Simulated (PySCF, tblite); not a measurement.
# C4H6GeN2O: geometry, infrared bands and NMR shifts

Wanted: the infrared bands and NMR shifts of C4H6GeN2O (`N#C/[C]([GeH3])=C/NC=O`), by calculation.

Programs: tblite 0.8.0 and PySCF 2.14.0, with density-fitted response routines of our own. Each step states its level of theory. These are calculated values for one molecule in the gas phase, unless marked as measured. Atoms are numbered from 0 throughout.

### Step 1. Starting geometry

14 atoms, charge 0, multiplicity 1; geometry from: force field or distance geometry start.

Bonds of the start (Å): N0–C1 1.17, C1–C2 1.47, C2–Ge3 1.87, C2–C4 1.29, C4–N5 1.38, N5–C6 1.38, C6–O7 1.23, Ge3–H8 1.55, Ge3–H9 1.56, Ge3–H10 1.57, C4–H11 1.13, N5–H12 1.10, C6–H13 1.13.

### Step 2. Optimising the geometry with GFN2-xTB

Job settings and geometry (Å):

```
{"job": {"kind": "relax", "xc": "GFN2-xTB", "basis": "xTB"}, "charge": 0, "multiplicity": 1}
N      1.205200     3.300500    -1.301100
C      0.804900     2.271500    -0.900700
C      0.363800     0.973100    -0.374600
Ge     1.683300    -0.190300     0.267700
C     -0.894100     0.666800    -0.374500
N     -1.606700    -0.448600     0.024700
C     -1.326300    -1.674700     0.593000
O     -0.258500    -2.181000     0.943600
H      1.610100    -0.520900     1.779100
H      1.790900    -1.511900    -0.557400
H      3.079800     0.492600     0.045700
H     -1.549300     1.480200    -0.808800
H     -2.688700    -0.315200    -0.142600
H     -2.215100    -2.342600     0.783700
```

Started as:

```sh
> OMP_NUM_THREADS=1 python probes_run.py task.json out
```

The driver reads the jobs from task.json and runs them one after another.

The log of the run:

```text
step      E/eV     max force
  0    -635.53191    3.552
  1    -635.87005    7.262
  2    -635.91447    5.850
  3    -636.17202    1.913
  4    -636.23305    0.846
  5    -636.27705    1.240
  6    -636.33097    0.568
  7    -636.35520    0.389
  8    -636.37899    0.410
  9    -636.39397    0.384
 10    -636.40843    0.347
 11    -636.42248    0.378
 12    -636.43898    0.450
 13    -636.45722    0.390
 14    -636.47252    0.377
 15    -636.48255    0.345
 16    -636.48806    0.174
 17    -636.49064    0.119
 18    -636.49275    0.115
 19    -636.49493    0.141
 20    -636.49700    0.130
 21    -636.49876    0.132
 22    -636.50017    0.106
 23    -636.50143    0.114
 24    -636.50266    0.096
 25    -636.50364    0.074
 26    -636.50417    0.049
 27    -636.50438    0.038
 28    -636.50452    0.035
 29    -636.50471    0.038
 30    -636.50496    0.046
 31    -636.50515    0.031
 32    -636.50524    0.023
 33    -636.50529    0.020
 34    -636.50537    0.026
 35    -636.50545    0.031
 36    -636.50552    0.023
 37    -636.50555    0.013
 38    -636.50557    0.013
 39    -636.50559    0.013
 40    -636.50561    0.011
 41    -636.50562    0.010
```

Along the way: (not every step is listed)

| step | energy from step 0 (eV) | largest force (eV/Å) |
| --- | --- | --- |
| 0 | 0.0000 | 3.5517 |
| 1 | -0.3381 | 7.2617 |
| 2 | -0.3826 | 5.8502 |
| 3 | -0.6401 | 1.9129 |
| 4 | -0.7011 | 0.8456 |
| 5 | -0.7451 | 1.2398 |
| 6 | -0.7991 | 0.5684 |
| 7 | -0.8233 | 0.3890 |
| 8 | -0.8471 | 0.4102 |
| 10 | -0.8765 | 0.3471 |
| 12 | -0.9071 | 0.4499 |
| 14 | -0.9406 | 0.3771 |
| 16 | -0.9561 | 0.1738 |
| 18 | -0.9608 | 0.1153 |
| 20 | -0.9651 | 0.1299 |
| 22 | -0.9683 | 0.1058 |
| 24 | -0.9707 | 0.0957 |
| 26 | -0.9723 | 0.0493 |
| 28 | -0.9726 | 0.0355 |
| 30 | -0.9730 | 0.0462 |
| 32 | -0.9733 | 0.0233 |
| 34 | -0.9735 | 0.0264 |
| 36 | -0.9736 | 0.0226 |
| 37 | -0.9736 | 0.0132 |
| 38 | -0.9737 | 0.0135 |
| 39 | -0.9737 | 0.0128 |
| 40 | -0.9737 | 0.0113 |
| 41 | -0.9737 | 0.0102 |

Distances of close pairs at the start and the end, largest changes first:

| bond | before (Å) | after (Å) | change (Å) |
| --- | --- | --- | --- |
| C2–Ge3 | 1.873 | 1.987 | +0.114 |
| N5–H12 | 1.103 | 1.010 | -0.093 |
| Ge3–H9 | 1.562 | 1.487 | -0.074 |
| Ge3–H8 | 1.549 | 1.487 | -0.062 |
| C1–C2 | 1.469 | 1.408 | -0.061 |
| Ge3–H10 | 1.570 | 1.510 | -0.060 |
| C2–C4 | 1.295 | 1.342 | +0.047 |
| C4–H11 | 1.131 | 1.087 | -0.044 |

The final coordinates are the input of the step that follows.

### Step 3. Vibrational analysis with GFN2-xTB

Job settings and geometry (Å):

```
{"job": {"kind": "ir", "xc": "GFN2-xTB", "basis": "xTB"}, "charge": 0, "multiplicity": 1}
N      1.194907     3.078943    -1.197467
C      0.785769     2.078474    -0.810658
C      0.318877     0.840365    -0.329688
Ge     1.824633    -0.293130     0.299854
C     -1.010821     0.674300    -0.394908
N     -1.784190    -0.415965    -0.008058
C     -1.348099    -1.564893     0.550376
O     -0.202702    -1.836121     0.807768
H      1.793531    -0.518472     1.769271
H      1.987166    -1.525589    -0.516912
H      3.016609     0.588441     0.011256
H     -1.624343     1.475238    -0.798822
H     -2.776403    -0.316609    -0.165455
H     -2.175612    -2.265455     0.761277
```

The log of the run:

```text
mode    cm-1     km/mol
  1     -38.4     10.59
  2     124.5      6.09
  3     140.0      0.26
  4     169.9     18.98
  5     198.2     13.67
  6     229.5      5.18
  7     306.9     12.01
  8     370.2      7.44
  9     380.7      8.69
 10     464.0     10.47
 11     500.1     23.87
 12     551.2      8.00
 13     569.2    180.69
 14     587.7     28.23
 15     592.2     73.01
 16     757.5    279.23
 17     818.1     23.55
 18     840.6      7.80
 19     850.9    166.80
 20     906.5    105.62
 21     915.2     19.10
 22    1012.3      4.49
 23    1105.9     28.87
 24    1222.1     36.64
 25    1336.0     14.97
 26    1376.0      6.88
 27    1412.2    281.38
 28    1619.7    146.78
 29    1734.3    435.96
 30    1946.8    270.40
 31    2058.5    248.69
 32    2117.8    427.72
 33    2349.7    233.45
 34    2796.8    110.53
 35    2999.2     30.60
 36    3437.7     21.57
```

The strongest bands and the atoms that carry them (share of the mass-weighted mode):

| cm⁻¹ | km/mol | atoms |
| --- | --- | --- |
| 569 | 180.7 | C2 26 %, H9 20 %, H8 18 %, C1 12 % |
| 758 | 279.2 | H9 39 %, H8 39 %, H10 19 % |
| 1412 | 281.4 | N5 45 %, H12 31 %, C6 12 % |
| 1734 | 436.0 | C6 61 %, O7 35 % |
| 1947 | 270.4 | H10 90 % |
| 2058 | 248.7 | H9 48 %, H8 42 % |
| 2118 | 427.7 | H8 52 %, H9 46 % |
| 2350 | 233.4 | C1 60 %, N0 39 % |

### Step 4. NMR shieldings: PBE0/pcSseg-1

Same as in step 3 but for these lines:

```diff
@@ -1,2 +1,2 @@
-{"job": {"kind": "ir", "xc": "GFN2-xTB", "basis": "xTB"}, "charge": 0, "multiplicity": 1}
+{"job": {"kind": "nmr", "xc": "PBE0", "basis": "pcSseg-1"}, "charge": 0, "multiplicity": 1}
 N      1.194907     3.078943    -1.197467
```

Method: GIAO PBE0/pcSseg-1 NMR shielding, non-relativistic, gas phase.

The log of the run:

```text
coarse grid: 58392 points
cycle   1  E = -2416.6118531186  dE =  7.705e-01  |g| = 1.207e+00  |ddm| = 3.748e+00
cycle   2  E = -2415.8739905562  dE =  7.379e-01  |g| = 2.203e+00  |ddm| = 2.698e+00
cycle   3  E = -2416.7853267250  dE = -9.113e-01  |g| = 4.436e-01  |ddm| = 2.178e+00
cycle   4  E = -2416.8176055634  dE = -3.228e-02  |g| = 1.035e-01  |ddm| = 3.438e-01
cycle   5  E = -2416.8187092911  dE = -1.104e-03  |g| = 4.023e-02  |ddm| = 8.866e-02
cycle   6  E = -2416.8190070578  dE = -2.978e-04  |g| = 1.550e-02  |ddm| = 3.766e-02
cycle   7  E = -2416.8190532453  dE = -4.619e-05  |g| = 4.164e-03  |ddm| = 1.292e-02
cycle   8  E = -2416.8190566737  dE = -3.428e-06  |g| = 8.535e-04  |ddm| = 2.958e-03
final grid: 123296 points
cycle   9  E = -2416.8190457665  dE =  2.260e-07  |g| = 1.526e-03  |ddm| = 2.924e-03
cycle  10  E = -2416.8190444444  dE =  1.322e-06  |g| = 3.068e-03  |ddm| = 3.137e-03
cycle  11  E = -2416.8190461652  dE = -1.721e-06  |g| = 2.942e-04  |ddm| = 2.224e-03
cycle  12  E = -2416.8190461812  dE = -1.594e-08  |g| = 5.717e-05  |ddm| = 2.188e-04
cycle  13  E = -2416.8190461818  dE = -6.730e-10  |g| = 1.654e-05  |ddm| = 5.156e-05
converged SCF energy = -2416.8190461818

GIAO shielding tensors (ppm)
atom      isotropic    diamagn.    paramagn.     s11        s22        s33       span
  0 N      -49.812     340.999    -390.811   -183.699   -178.786    213.049    396.748
  1 C       60.794     258.762    -197.967    -62.921    -49.622    294.925    357.846
  2 C       87.010     259.193    -172.183    -14.246    106.433    168.842    183.088
  3 Ge    1543.118    2752.677   -1209.559   1471.186   1520.683   1637.486    166.300
  4 C       35.213     249.701    -214.488    -87.335     64.115    128.860    216.195
  5 N       99.931     331.370    -231.438    -34.583    164.200    170.176    204.759
  6 C       24.903     245.621    -220.718    -70.322     50.898     94.133    164.455
  7 O     -120.162     404.127    -524.290   -455.308   -222.851    317.672    772.979
  8 H       26.876      28.451      -1.575     20.407     22.881     37.338     16.930
  9 H       26.903      28.478      -1.576     20.414     22.967     37.327     16.914
 10 H       27.652      28.212      -0.560     20.539     23.847     38.570     18.031
 11 H       24.668      30.172      -5.504     21.350     23.462     29.193      7.842
 12 H       25.449      31.378      -5.929     21.921     25.612     28.814      6.892
 13 H       23.605      25.633      -2.028     19.560     23.463     27.792      8.233
```

Run time: 59 s. Hardware: 1 thread of Arm Neoverse N1, shared host; peak memory 0.78 GiB.

The references, computed at this level on geometries of the same kind, shield at (ppm): ¹H TMS 31.72, ¹³C TMS 186.9, ¹⁵N NH3 267.7, ¹⁷O H2O 336.1, ⁷³Ge GeMe4 1331. Their shielding less the atom's gives the shift. The references are single molecules in the gas phase, so shifts against H2O, NH3, PH3, H3PO4 or CFCl3 are not on the usual liquid scales and can be off by tens of ppm. Atoms listed in one row are averaged.

| atoms | environment | σ (ppm) | δ (ppm) |
| --- | --- | --- | --- |
| C6 | amide carbonyl carbon | 24.9 | 162.0 |
| C4 | alkene carbon bearing nitrogen | 35.2 | 151.7 |
| C1 | nitrile carbon | 60.8 | 126.1 |
| C2 | β carbon of an enol-ether or enamine type C=C | 87.0 | 99.9 |
| H13 | hydrogen on an amide carbonyl carbon | 23.61 | 8.11 |
| H11 | hydrogen on an alkene carbon bearing nitrogen | 24.67 | 7.05 |
| H12 | hydrogen on an amide-type nitrogen | 25.45 | 6.27 |
| H8, H9, H10 | hydrogen on a germanium bonded to C | 27.14 | 4.57 |
| N0 | nitrile nitrogen | -49.8 | 317.5 |
| N5 | amide-type nitrogen | 99.9 | 167.8 |
| Ge3 | germanium bonded to C, 3 H | 1543 | -212 |
| O7 | amide-type carbonyl oxygen | -120.2 | 456.2 |

The run also stored atomic charges by several schemes (e):

| atoms | Mulliken | IAO | Hirshfeld | ESP fit |
| --- | --- | --- | --- | --- |
| N0 | -0.25 | -0.26 | -0.24 | -0.46 |
| C1 | 0.12 | 0.14 | 0.06 | 0.31 |
| C2 | -0.53 | -0.31 | -0.10 | -0.10 |
| Ge3 | 0.48 | 0.54 | 0.29 | 0.29 |
| C4 | 0.20 | -0.01 | 0.03 | -0.13 |
| N5 | -0.46 | -0.29 | -0.07 | -0.29 |
| C6 | 0.45 | 0.32 | 0.16 | 0.47 |
| O7 | -0.43 | -0.43 | -0.20 | -0.44 |

Mayer bond orders: N0–C1 3.00, C1–C2 1.06, C2–Ge3 0.70, C2–C4 1.77, C4–N5 1.05, N5–C6 1.14, C6–O7 1.86.

### Step 5. Outcome

| quantity | value |
| --- | --- |
| strongest single infrared mode (GFN2-xTB) | 1734 cm⁻¹, 436 km/mol |
| zero-point energy (GFN2-xTB) | 55.5 kcal/mol |
| ¹³C shifts against TMS (PBE0/pcSseg-1) | 162.0, 151.7, 126.1, 99.9 ppm |
| ¹H shifts against TMS (PBE0/pcSseg-1, means over atoms taken as alike) | 8.11, 7.05, 6.27, 4.57 ppm |
| ¹⁵N shifts against NH3 (PBE0/pcSseg-1) | 317.5, 167.8 ppm |
| ⁷³Ge shifts against GeMe4 (PBE0/pcSseg-1) | -212 ppm |
| ¹⁷O shifts against H2O (PBE0/pcSseg-1) | 456.2 ppm |

**Reading.** Over 41 steps the energy fell by 0.974 eV; of the close pairs, C2–Ge3 changed most, 1.873 to 1.987 Å. The lowest mode is imaginary (38i cm⁻¹), so the xTB geometry is not a minimum. The strongest single mode, at 1734 cm⁻¹, moves mainly C6 and O7. Unscaled tight-binding wavenumbers are off by several per cent, some by more. Its intensities can rank the bands wrongly. At PBE0/pcSseg-1: The widest tensor belongs to O7: span 773 ppm, with a paramagnetic part of -524 ppm. Spin-orbit coupling is left out, which matters for shieldings and couplings at and beside the heavy atoms.
